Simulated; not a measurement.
# NaAg3: a trial structure relaxed

Where does NaAg3 go from the start given, BiF3 (D0_3) type (Fm-3m, No. 225)?

Computed with an electronic-structure code (DFT PBE, scalar-relativistic, plane waves, PAW, unless a step's input says otherwise).

**1. The system as given**

The structure is cubic, space group Fm-3m (No. 225). Conventional cell: a = 6.917 Å, b = 6.917 Å, c = 6.917 Å, α = 90.00°, β = 90.00°, γ = 90.00°. Na (site symmetry m-3m) is surrounded by 8 Ag at 3.00 Å. Ag (site symmetry m-3m) has 8 Ag at 3.00 Å as nearest neighbours. Ag (site symmetry -43m) has 4 Na at 3.00 Å and 4 Ag at 3.00 Å as nearest neighbours.

Coordinates:

```cif
data_structure
_symmetry_space_group_name_H-M 'Fm-3m'
_symmetry_Int_Tables_number 225
_cell_length_a 6.9169
_cell_length_b 6.9169
_cell_length_c 6.9169
_cell_angle_alpha 90.000
_cell_angle_beta 90.000
_cell_angle_gamma 90.000
_cell_volume 330.93
loop_
_atom_site_label
_atom_site_type_symbol
_atom_site_symmetry_multiplicity
_atom_site_Wyckoff_symbol
_atom_site_fract_x
_atom_site_fract_y
_atom_site_fract_z
_atom_site_occupancy
Na1 Na 4 a 0.00000 0.00000 0.00000 1
Ag1 Ag 4 b 0.50000 0.00000 0.00000 1
Ag2 Ag 8 c 0.25000 0.75000 0.75000 1
```

**2. A first look at the start**

Input file input.yaml:

```yaml
crystal:
  lattice:
    - [0.0, 3.458464498, 3.458464498]
    - [3.458464498, 0.0, 3.458464498]
    - [3.458464498, 3.458464498, 0.0]
  atoms:
    - { symbol: Na, position: [0.0, 0.0, 0.0] }
    - { symbol: Ag, position: [0.5, 0.5, 0.5] }
    - { symbol: Ag, position: [0.25, 0.25, 0.25] }
    - { symbol: Ag, position: [0.75, 0.75, 0.75] }
basis:
  ecutwfc: 420
kpoints:
  mp_grid: { grid: [4, 4, 4] }
hamiltonian:
  xc: pbe
scf:
  occupations: { method: gaussian, width: 0.1 }
  lower_state_search: "off"
output:
  forces: true
  stress: true
  eigenvalues: true
```

Command:

```
$ dft run input.yaml --threads 1 --pin off --max-ram 2560MiB --backend cpu --events-out ev --progress --plain --runs-dir out
```

The log of the run, shortened:

```text
Warning: RAYON_NUM_THREADS=1 ignored (pool sized by the plan → 1); use --threads N
[...]
Pseudopotentials: kind: paw
Pseudopotential: Na, paw, valence charge 9, recommended cutoff 420 eV (normal), Na.paw
Pseudopotential: Ag, paw, valence charge 19, recommended cutoff 420 eV (normal), Ag.paw
Functional definition: PBE
[...]
Crystal: 4 atoms, lattice volume = 82.733 Å³
Basis set: ecut = 420 eV, 1639 PW (Γ), exchange–correlation on 72×72×72 points (8 copies of the dense FFT grid, shifted against one another)
Bands: 40, of which v1, the nominal top of the filled ones, is band 33 counted from 1 (32 counted from 0)
Symmetry: 48 space group operations
Space group: Fm-3m (ITA 225), of the structure as read, at distance tolerance 4.4e-5 Å
[...]
SCF converged after 8 iterations
Free energy (F): -24257.937115 eV
[...]
E sigma→0 (E₀):  -24257.932901 eV
Entropy (-TS):   -0.008428 eV (-2.107 meV/atom)
Fermi energy:    11.288186 eV
[...]
--- Forces (eV/Å), atoms counted from 1 ---
  atom   1  Na     0.00000000    -0.00000000    -0.00000000
  atom   2  Ag     0.00000000    -0.00000000    -0.00000000
  atom   3  Ag     0.00000000     0.00000000     0.00000000
  atom   4  Ag     0.00000000    -0.00000000     0.00000000
[...]
--- Stress (GPa, compression-positive) ---
       -2.891965      -0.000000       0.000000
        0.000000      -2.891965       0.000000
        0.000000       0.000000      -2.891965
  P = ⅓ Tr σ = -2.8920 GPa (-28.920 kbar)
--- Band table (eV; the first three rows and the last of 8) ---
[...]
```

It took 3.4 s on 1 thread of Arm Neoverse N1, shared host; peak memory 0.32 GiB.

The probe gives pressure -2.9 GPa, largest force 0.00 eV/Å, gap on this mesh none (metal). The gap decides the next run's mesh: 12×12×12 points.

**3. Full relaxation**

input.yaml, as its differences from that of step 2:

```diff
@@ -13,3 +13,3 @@
 kpoints:
-  mp_grid: { grid: [4, 4, 4] }
+  mp_grid: { grid: [12, 12, 12] }
 hamiltonian:
@@ -18,3 +18,2 @@
   occupations: { method: gaussian, width: 0.1 }
-  lower_state_search: "off"
 output:
@@ -23 +22,10 @@
   eigenvalues: true
+  write_density: true
+  write_potential: true
+  elf: true
+  volumetric_format: npy
+relax:
+  adjacent_minimum: "off"
+  f_tol: 0.01
+  max_steps: 80
+  cell: { stress_tol: 0.05 }
```

Command:

```
$ dft run input.yaml --threads 1 --pin off --max-ram 2560MiB --backend cpu --events-out ev --progress --plain --runs-dir out
```

The log of the run:

```text
Warning: RAYON_NUM_THREADS=1 ignored (pool sized by the plan → 1); use --threads N
Engine: dft, aarch64-unknown-linux-gnu
[... 4 set-up lines as earlier in the session ...]
  parameter kappa = 0.804
  parameter beta = 0.06672455060314922
  exchange = pbe_x(kappa = kappa, mu = beta*pi^2/3)
  correlation = pbe_c(beta = beta)
Crystal: 4 atoms, lattice volume = 82.733 Å³
Basis set: ecut = 420 eV, 1639 PW (Γ), exchange–correlation on 72×72×72 points (8 copies of the dense FFT grid, shifted against one another)
Bands: 40, of which v1, the nominal top of the filled ones, is band 33 counted from 1 (32 counted from 0)
[... 2 set-up lines as earlier in the session ...]
k-points: 72 of 1728
Non-local potential: Na, projectors of the file, l = 0: 3, l = 1: 2, l = 2: 1
Non-local potential: Ag, projectors of the file, l = 0: 3, l = 1: 2, l = 2: 2, l = 3: 1
PAW form: soft (Blöchl's): semilocal exchange-correlation on the pseudo side does not see the compensation charge
PAW one-centre angular grid: Na, 110 points (default); XC on 64 Gauss nodes
PAW one-centre angular grid: Ag, 590 points (default); XC on 64 Gauss nodes
Initial density: superposition of atomic densities (neutral atoms: chi_scale 0, normalization atom), corrected by the library's trained network
Initial wavefunctions: pseudopotential atomic-orbital guess
Functional: x = pbe(κ = 0.804, μ = 0.2195149727645171), c = pbe(β = 0.06672455060314922)
SCF iter   1: F=—  HF=-24257.958175 eV  |F-HF|=—  |Δ(HF+E_count)|=         —  Δρ=1.20e-3  dr2=1.91e-3  ethr=1.77e-3  ⟨swp⟩=5.9  Hψ=9700  notcnv=0  defer=25
preconditioner: auto → Kerker (q_TF=auto, 2.627 Å⁻¹)  [metal: Δε(μ)=0.042 eV  Ē_g=12.139 eV  σ=0.100 eV  W_gap=0.23  n_scr=26 (ndim 8)  ℏωp=25.8 eV  f_vac=0.000  D(μ)=1.43/eV (n_scr^D=8)]
SCF iter   2: F=—  HF=-24257.959092 eV  |F-HF|=—  |Δ(HF+E_count)|=   9.16e-4  Δρ=6.05e-4  dr2=7.30e-4  ethr=2.89e-6  ⟨swp⟩=2.1  Hψ=4664  notcnv=0  defer=26
SCF iter   3: F=—  HF=-24257.958926 eV  |F-HF|=—  |Δ(HF+E_count)|=   1.66e-4  Δρ=3.02e-4  dr2=2.47e-4  ethr=1.11e-6  ⟨swp⟩=1.9  Hψ=2874  notcnv=0  defer=26
SCF iter   4: F=—  HF=-24257.958818 eV  |F-HF|=—  |Δ(HF+E_count)|=   1.08e-4  Δρ=1.55e-4  dr2=2.27e-5  ethr=3.75e-7  ⟨swp⟩=2.0  Hψ=3833  notcnv=0  defer=26
SCF iter   5: F=—  HF=-24257.958816 eV  |F-HF|=—  |Δ(HF+E_count)|=   2.09e-6  Δρ=5.62e-5  dr2=1.71e-6  ethr=3.44e-8  ⟨swp⟩=2.0  Hψ=4563  notcnv=0  defer=26
SCF iter   6: F=—  HF=-24257.958815 eV  |F-HF|=—  |Δ(HF+E_count)|=   1.78e-7  Δρ=1.81e-5  dr2=3.34e-7  ethr=2.58e-9  ⟨swp⟩=2.0  Hψ=4691  notcnv=0  defer=26
SCF iter   7: F=-24257.958815 eV  HF=-24257.958815 eV  |F-HF|=1.24e-8  |Δ(HF+E_count)|=   4.96e-8  Δρ=6.85e-6  dr2=3.06e-8  ethr=1.52e-10  ⟨swp⟩=12.0  Hψ=18812  notcnv=0
SCF 1 converged in 7 iterations: F = -24257.958815 eV  dr2 = 3.06e-8
relax step   1: F+E_penalty+E_count = -24257.95881529 eV  Δ(F+E_penalty+E_count) = +0.000e0 eV  max|allowed force component| = 6.939e-18 eV/Å  Δτ_max = 0.0000 Å  P = -2.769 GPa  Ω = 82.733 Å³  (7 SCF iters, dr2 threshold 1.00e-7 eV, accepted)
Crystal: 4 atoms, lattice volume = 77.449 Å³
Basis set: ecut = 420 eV, 1459 PW (Γ), exchange–correlation on 72×72×72 points (8 copies of the dense FFT grid, shifted against one another)
Initial density: handed on by an earlier stage of this run
Initial wavefunctions: those handed on with the density
iter 1 solved again at ethr=5.91e-5 eV; its pass at ethr=3.10e-3 eV (dr2=3.90e-2 eV) is discarded
SCF iter   1: F=—  HF=-24258.019541 eV  |F-HF|=—  |Δ(HF+E_count)|=         —  Δρ=6.08e-3  dr2=4.04e-2  ethr=5.91e-5  ⟨swp⟩=1.2  Hψ=12535  notcnv=0
preconditioner: auto → Kerker (q_TF=auto, 2.657 Å⁻¹)  [metal: Δε(μ)=0.006 eV  Ē_g=12.464 eV  σ=0.100 eV  W_gap=0.03  n_scr=26 (ndim 8)  ℏωp=26.7 eV  f_vac=0.000  D(μ)=1.53/eV (n_scr^D=14)]
SCF iter   2: F=—  HF=-24258.009879 eV  |F-HF|=—  |Δ(HF+E_count)|=   9.66e-3  Δρ=2.36e-3  dr2=6.71e-3  ethr=5.91e-5  ⟨swp⟩=2.5  Hψ=4003  notcnv=0
SCF iter   3: F=—  HF=-24258.008168 eV  |F-HF|=—  |Δ(HF+E_count)|=   1.71e-3  Δρ=1.17e-3  dr2=1.75e-3  ethr=1.02e-5  ⟨swp⟩=1.1  Hψ=2884  notcnv=0
SCF iter   4: F=—  HF=-24258.007584 eV  |F-HF|=—  |Δ(HF+E_count)|=   5.84e-4  Δρ=3.51e-4  dr2=1.75e-4  ethr=2.65e-6  ⟨swp⟩=2.3  Hψ=3945  notcnv=0
SCF iter   5: F=—  HF=-24258.007518 eV  |F-HF|=—  |Δ(HF+E_count)|=   6.59e-5  Δρ=1.72e-4  dr2=2.71e-5  ethr=2.65e-7  ⟨swp⟩=2.2  Hψ=4298  notcnv=0
SCF iter   6: F=—  HF=-24258.007513 eV  |F-HF|=—  |Δ(HF+E_count)|=   5.59e-6  Δρ=8.20e-5  dr2=4.44e-6  ethr=4.11e-8  ⟨swp⟩=2.1  Hψ=4827  notcnv=0
SCF iter   7: F=-24258.007512 eV  HF=-24258.007512 eV  |F-HF|=5.37e-8  |Δ(HF+E_count)|=   5.98e-7  Δρ=2.28e-5  dr2=3.59e-7  ethr=6.06e-10  ⟨swp⟩=6.8  Hψ=19151  notcnv=0
the search or the solves at the SCF's close seem to have found levels that the self-consistency loop had missed (the run counts 1). By its estimate they hold under 1e-12 electrons; where the run keeps them, the occupations were computed again with them
SCF 2 converged in 7 iterations: F = -24258.007512 eV  dr2 = 3.59e-7
relax step   2: F+E_penalty+E_count = -24258.00751189 eV  Δ(F+E_penalty+E_count) = -4.870e-2 eV  max|allowed force component| = 7.980e-17 eV/Å  Δτ_max = 0.0000 Å  P = +0.125 GPa  Ω = 77.449 Å³  energy of the carried Pulay correction = +1.528e-3 eV  (7 SCF iters, dr2 threshold 4.00e-7 eV, accepted)
Crystal: 4 atoms, lattice volume = 77.663 Å³
Basis set: ecut = 420 eV, 1471 PW (Γ), exchange–correlation on 72×72×72 points (8 copies of the dense FFT grid, shifted against one another)
iter 1 solved again at ethr=7.91e-8 eV; its pass at ethr=3.10e-3 eV (dr2=5.22e-5 eV) is discarded
SCF iter   1: F=—  HF=-24258.007552 eV  |F-HF|=—  |Δ(HF+E_count)|=         —  Δρ=2.73e-4  dr2=8.09e-5  ethr=7.91e-8  ⟨swp⟩=2.1  Hψ=11818  notcnv=0
preconditioner: auto → Kerker (q_TF=auto, 2.655 Å⁻¹)  [metal: Δε(μ)=0.003 eV  Ē_g=12.489 eV  σ=0.100 eV  W_gap=0.02  n_scr=26 (ndim 8)  ℏωp=26.6 eV  f_vac=0.000  D(μ)=1.49/eV (n_scr^D=14)]
SCF iter   2: F=—  HF=-24258.007559 eV  |F-HF|=—  |Δ(HF+E_count)|=   7.24e-6  Δρ=1.07e-4  dr2=1.33e-5  ethr=7.91e-8  ⟨swp⟩=2.0  Hψ=3986  notcnv=0
SCF iter   3: F=—  HF=-24258.007520 eV  |F-HF|=—  |Δ(HF+E_count)|=   3.96e-5  Δρ=5.26e-5  dr2=3.41e-6  ethr=2.02e-8  ⟨swp⟩=1.0  Hψ=2881  notcnv=0
SCF iter   4: F=—  HF=-24258.007519 eV  |F-HF|=—  |Δ(HF+E_count)|=   9.61e-7  Δρ=1.53e-5  dr2=3.22e-7  ethr=5.17e-9  ⟨swp⟩=2.4  Hψ=3936  notcnv=0
SCF iter   5: F=—  HF=-24258.007519 eV  |F-HF|=—  |Δ(HF+E_count)|=   1.13e-7  Δρ=7.70e-6  dr2=5.78e-8  ethr=4.88e-10  ⟨swp⟩=2.0  Hψ=4075  notcnv=0
SCF iter   6: F=-24258.007519 eV  HF=-24258.007519 eV  |F-HF|=7.59e-9  |Δ(HF+E_count)|=   1.22e-8  Δρ=4.09e-6  dr2=1.14e-8  ethr=5.88e-11  ⟨swp⟩=7.0  Hψ=15158  notcnv=0
SCF 3 converged in 6 iterations: F = -24258.007519 eV  dr2 = 1.14e-8
relax step   3: F+E_penalty+E_count = -24258.00751854 eV  Δ(F+E_penalty+E_count) = -6.655e-6 eV  max|allowed force component| = 7.980e-17 eV/Å  Δτ_max = 0.0000 Å  P = -0.019 GPa  Ω = 77.663 Å³  energy of the carried Pulay correction = +1.464e-3 eV  (6 SCF iters, dr2 threshold 3.88e-8 eV, accepted)
Initial wavefunctions: pseudopotential atomic-orbital guess (no wavefunctions were taken with the density)
iter 1 solved again at ethr=6.12e-9 eV; its pass at ethr=3.10e-3 eV (dr2=4.04e-6 eV) is discarded
SCF iter   1: F=—  HF=-24258.005848 eV  |F-HF|=—  |Δ(HF+E_count)|=         —  Δρ=1.59e-4  dr2=3.36e-6  ethr=6.12e-9  ⟨swp⟩=4.5  Hψ=18335  notcnv=0
preconditioner: auto → Kerker (q_TF=auto, 2.655 Å⁻¹)  [metal: Δε(μ)=0.003 eV  Ē_g=12.487 eV  σ=0.100 eV  W_gap=0.02  n_scr=26 (ndim 8)  ℏωp=26.6 eV  f_vac=0.000  D(μ)=1.49/eV (n_scr^D=14)]
SCF iter   2: F=—  HF=-24258.005861 eV  |F-HF|=—  |Δ(HF+E_count)|=   1.34e-5  Δρ=7.82e-5  dr2=8.95e-7  ethr=5.10e-9  ⟨swp⟩=2.0  Hψ=4761  notcnv=0
SCF iter   3: F=—  HF=-24258.005862 eV  |F-HF|=—  |Δ(HF+E_count)|=   9.33e-7  Δρ=2.33e-5  dr2=8.77e-8  ethr=1.36e-9  ⟨swp⟩=2.8  Hψ=5202  notcnv=0
SCF iter   4: F=—  HF=-24258.005862 eV  |F-HF|=—  |Δ(HF+E_count)|=   8.40e-8  Δρ=1.77e-6  dr2=1.22e-9  ethr=1.33e-10  ⟨swp⟩=2.0  Hψ=4059  notcnv=0
SCF iter   5: F=—  HF=-24258.005862 eV  |F-HF|=—  |Δ(HF+E_count)|=   1.12e-9  Δρ=2.77e-7  dr2=5.15e-11  ethr=1.85e-12  ⟨swp⟩=2.0  Hψ=5230  notcnv=0
SCF iter   6: F=-24258.005862 eV  HF=-24258.005862 eV  |F-HF|=1.46e-11  |Δ(HF+E_count)|=  1.82e-11  Δρ=1.52e-7  dr2=1.63e-11  ethr=1.00e-12  ⟨swp⟩=5.1  Hψ=11647  notcnv=0
SCF 4 converged in 6 iterations: F = -24258.005862 eV  dr2 = 1.63e-11
relax step   4: F+E_penalty+E_count = -24258.00586200 eV  Δ(F+E_penalty+E_count) = +1.657e-3 eV  max|allowed force component| = 6.997e-17 eV/Å  Δτ_max = 0.0000 Å  P = -0.011 GPa  Ω = 77.663 Å³  stress off target by 1.06e-2 GPa  SCF on the basis re-selected at this cell (its energy is not comparable with the rows above)  (6 SCF iters)
basis re-selected at this cell: Δ(F+E_penalty+E_count) = +1.657e-3 eV, ΔP = +0.008 GPa vs the last step (what re-selecting the basis moved, of the pressure what is left beyond the Pulay correction that the steps carried, after the strain that the cell walked since its last selection, with what the two solves' SCF thresholds leave and, on support functions, any second-order correction that the steps lacked; it is no measure of the basis error at this ecutwfc). This SCF's stress stands 1.06e-2 GPa from its target on what of the cell is left free (relax.cell.stress_tol is 5.00e-2 GPa) and its largest allowed force component is 7.00e-17 eV/Å (relax.f_tol is 1.00e-2 eV/Å): within both
SCF converged after 6 iterations
Free energy (F): -24258.005862 eV
Harris-Foulkes:  -24258.005862 eV  (|F-HF|=1.46e-11)
Internal energy: -24257.998414 eV  (E = F + TS)
E sigma→0 (E₀):  -24258.002138 eV
Entropy (-TS):   -0.007448 eV (-1.862 meV/atom)
Fermi energy:    12.264286 eV
--- Per-component energies (eV) ---
  E_band       = -1123.351927
  E_kinetic    = 1703.213582
  E_local      = -8915.377926  (includes V_loc(G=0)·N_el)
  E_nonlocal   = 355.828826
  E_hartree    = 3881.494459
  E_xc         = -592.762917
  E_vxc        = -753.490804  (∫ρ·V_xc dr)
  E_paw        = -11970.228819  (= ΣΔE_a)
  E_vpaw       = -1276.515714  (= ΣTr[D̂ρ^β])
  E_aug_tail   = 0.000895  (compensation charges beyond the density's cutoff)
  E_ewald      = -8720.166515
  E_smearing   = -0.007448  (= −TS)
  E_closure    = 0.000000  (closes the sum)
  Σ components = -24258.005862   (vs F -24258.005862, Δ=0.00e0)
--- Forces (eV/Å), atoms counted from 1 ---
  atom   1  Na     0.00000000     0.00000000     0.00000000
  atom   2  Ag     0.00000000    -0.00000000     0.00000000
  atom   3  Ag    -0.00000000    -0.00000000    -0.00000000
  atom   4  Ag     0.00000000     0.00000000     0.00000000
  max |Σ_I F_I| component: 6.94e-18 eV/Å
--- Stress (GPa, compression-positive) ---
       -0.010564       0.000000       0.000000
        0.000000      -0.010564       0.000000
        0.000000       0.000000      -0.010564
  P = ⅓ Tr σ = -0.0106 GPa (-0.106 kbar)
--- Band table (eV; the first three rows and the last of 72) ---
  k-point 0: bands = ["-79.6207", "-79.5932", "-79.5929", "-43.1120", "-43.1120", "-43.1120", "-43.0815", "-43.0815", "-43.0815", "-43.0526", "-43.0526", "-43.0526", "-39.5214", "-11.4590", "-11.4590", "-11.4590", "5.8469", "6.9001", "6.9001", "7.4560", "7.4560", "7.4560", "7.4907", "7.4907", "7.4907", "8.6817", "8.6817", "8.7298", "8.7298", "8.7298", "8.7497", "8.7497", "16.7738", "16.7738", "16.7738", "17.1340", "18.2904", "18.2904", "18.2904", "18.9203"]
  k-point 1: bands = ["-79.6207", "-79.5932", "-79.5930", "-43.1124", "-43.1124", "-43.1122", "-43.0811", "-43.0811", "-43.0804", "-43.0535", "-43.0525", "-43.0525", "-39.5214", "-11.4592", "-11.4590", "-11.4590", "5.9214", "6.9219", "6.9219", "7.3437", "7.4077", "7.4077", "7.5466", "7.5466", "7.6252", "8.6493", "8.6493", "8.6781", "8.6781", "8.6818", "8.8061", "8.8061", "15.6558", "16.6287", "16.6287", "17.4370", "18.4171", "18.4180", "18.4180", "19.4487"]
  k-point 2: bands = ["-79.6205", "-79.5932", "-79.5931", "-43.1136", "-43.1136", "-43.1124", "-43.0800", "-43.0800", "-43.0777", "-43.0560", "-43.0524", "-43.0524", "-39.5214", "-11.4598", "-11.4591", "-11.4591", "6.1375", "6.9858", "6.9858", "7.2493", "7.3525", "7.3525", "7.6235", "7.6235", "7.7932", "8.5357", "8.5357", "8.5468", "8.6645", "8.6645", "8.8526", "8.8526", "14.2353", "16.3447", "16.3447", "17.2768", "18.4334", "18.4334", "18.7349", "19.5905"]
  k-point 71: bands = ["-79.6192", "-79.5938", "-79.5938", "-43.1245", "-43.1117", "-43.1117", "-43.0829", "-43.0705", "-43.0705", "-43.0579", "-43.0579", "-43.0513", "-39.5212", "-11.4608", "-11.4608", "-11.4596", "7.0014", "7.0014", "7.1776", "7.2309", "7.2958", "7.8034", "7.8034", "8.0658", "8.0831", "8.0831", "8.2277", "8.4477", "8.7646", "8.7646", "9.1024", "10.7535", "11.0888", "11.0888", "11.9403", "18.2014", "18.2014", "19.4189", "19.8255", "23.1002"]
--- Relaxed structure (3 steps of the walk, 3 accepted, 1 SCFs on fresh bases) ---
  F+E_penalty+E_count = -24258.00586200 eV   max|allowed force component| = 6.997e-17 eV/Å   (the final SCF, on the basis selected at the relaxed cell)
  cell:  # Å, volume = 77.6629 Å³
    - [5.477524935362759e-34, 3.3863187003938324, 3.3863187003938324]
    - [3.3863187003938324, 1.0381820517024765e-33, 3.3863187003938324]
    - [3.3863187003938324, 3.3863187003938324, 3.630452573438109e-34]
  atoms:
    - { symbol: Na, position: [3.69382399240011e-34, -1.9209624992621077e-34, -3.2562281187359856e-34] }
    - { symbol: Ag, position: [0.5, 0.5, 0.5] }
    - { symbol: Ag, position: [0.25, 0.25, 0.25] }
    - { symbol: Ag, position: [0.7500000000000001, 0.7500000000000001, 0.7500000000000001] }
```

Run time: 100 s. Hardware: 1 thread of Arm Neoverse N1, shared host; peak memory 0.46 GiB.

Step by step:

| step | E - E(step 1) (eV/cell) | largest force component (eV/Å) | pressure (GPa) | volume (Å³) |
| --- | --- | --- | --- | --- |
| 1 | 0.0000 | 0.0000 | -2.77 | 82.73 |
| 2 | -0.0487 | 0.0000 | 0.12 | 77.45 |
| 3 | -0.0487 | 0.0000 | -0.02 | 77.66 |
| 4 | -0.0470 | 0.0000 | -0.01 | 77.66 |

Step 1 is the start. Step 4 repeats the geometry before it on a plane-wave basis chosen anew for that cell, so its energy need not be comparable with the rows above.

Lengths and angles in the start's conventional setting:

|  | before | after | change |
| --- | --- | --- | --- |
| a (Å) | 6.917 | 6.773 | -2.1 % |
| b (Å) | 6.917 | 6.773 | -2.1 % |
| c (Å) | 6.917 | 6.773 | -2.1 % |
| volume (Å³/atom) | 20.68 | 19.42 | -6.1 % |
| shortest distance (Å) | 2.995 | 2.933 | -2.1 % |
| space group (0.01 Å) | Fm-3m | Fm-3m | same |

The run keeps the 48 symmetry operations of the start, so it could not have lowered the symmetry.

Axes a, b and c in the maps are those of this run's conventional cell (a, b, c = 6.773, 6.773, 6.773 Å).

Density in a lattice plane of the grid's cell (edges 6.77 and 6.77 Å, at 0.000 of the third edge), which holds Na and Ag.

Values in e/Å³, 12 rows by 12 columns:
```
 3.30  0.45  0.06  0.09  0.24  2.12  6.88  2.12  0.24  0.09  0.07  0.44
 0.08  0.06  0.08  0.10  0.13  0.24  0.39  0.24  0.13  0.10  0.08  0.07
 0.08  0.09  0.10  0.11  0.10  0.09  0.08  0.09  0.10  0.11  0.10  0.09
 0.39  0.24  0.13  0.10  0.08  0.06  0.08  0.07  0.08  0.10  0.13  0.24
 6.88  2.12  0.24  0.09  0.06  0.45  3.30  0.44  0.07  0.09  0.24  2.12
21.12  6.88  0.39  0.08  0.08  3.30 20.73  3.30  0.08  0.08  0.39  6.88
 6.88  2.12  0.24  0.09  0.07  0.44  3.30  0.45  0.06  0.09  0.24  2.12
 0.39  0.24  0.13  0.10  0.08  0.07  0.08  0.06  0.08  0.10  0.13  0.24
 0.08  0.09  0.10  0.11  0.10  0.09  0.08  0.09  0.10  0.11  0.10  0.09
 0.08  0.07  0.08  0.10  0.13  0.24  0.39  0.24  0.13  0.10  0.08  0.06
 3.30  0.44  0.07  0.09  0.24  2.12  6.88  2.12  0.24  0.09  0.06  0.45
20.73  3.30  0.08  0.08  0.39  6.88 21.12  6.88  0.39  0.08  0.08  3.30
```
Columns run along the first of these edges and rows up along the second, over one cell in 12 and 12 even steps from the bottom left corner. Atoms in the plane (fractional): Na at (0.00, 0.00), Na at (0.50, 0.50), Ag at (0.00, 0.50), Ag at (0.50, 1.00).

ELF in the same plane.

Ten even steps from ' ' (0.02) to '@' (0.87):
```
++**++..    ....::--++##%%##++--::....    ..++**
++==..    ........::--++++++--::........    ..==
        ......::....::::::::::....::......      
    ..............::..........::..............  
......::..........::..........::..........::....
......::..............      ..............::....
::::::....::......              ......::....::::
++++--::........    ..==++==..    ........::--++
%%##++--::....    ..++**++**++..    ....::--++##
@@%%**==::....    ::**==..==**::    ....::==**%%
%%##++--::....    ..++**++**++..    ....::--++##
++++--::........    ..==++==..    ........::--++
::::::....::......              ......::....::::
......::..............      ..............::....
......::..........::..........::..........::....
    ..............::..........::..............  
        ......::....::::::::::....::......      
++==..    ........::--++++++--::........    ..==
++**++..    ....::--++##%%##++--::....    ..++**
..==**::    ....::==**%%@@%%**==::....    ::**==
```
Columns run along the first of these edges and rows up along the second, over one cell in 24 and 20 even steps from the bottom left corner. Atoms in the plane (fractional): Na at (0.00, 0.00), Na at (0.50, 0.50), Ag at (0.00, 0.50), Ag at (0.50, 1.00).

Both are smooth fields of the valence electrons: close to the nuclei they are not physical.

(Continued in part 2 of 2.)
